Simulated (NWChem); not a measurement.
# CH3BCl2; SMILES B(Cl)(C)Cl

```xyz
7

B     -0.3299     0.0083    -0.0196
Cl     0.6030     1.4867    -0.1866
Cl     0.5587    -1.4912     0.1943
C     -1.8868     0.0322    -0.0116
H     -2.3253    -0.9132    -0.3607
H     -2.2994     0.8756    -0.5829
H     -2.2102     0.1669     1.0374
```
Atoms are numbered in this order, from 1.

Computed with NWChem. Pople sets run with spherical d functions. All runs use the structure optimised with PBE0/def2-SVP. GIAO values for the isolated, static molecule; σ is the absolute isotropic shielding, δ = σ(reference) − σ with the isolated reference molecule computed at the same levels (11B: boron trifluoride, 13C: tetramethylsilane, 1H: tetramethylsilane).

Problem. Estimate the computed values for B3LYP/6-31G*. Quantities: δ B1 (ppm); σ Cl2 (ppm); δ C4 (ppm); δ H5 (rotor mean) (ppm).

Solution. 
- δ B1 (ppm): 54.2
- σ Cl2 (ppm): 690.8
- δ C4 (ppm): 14.1
- δ H5 (rotor mean) (ppm): 0.97
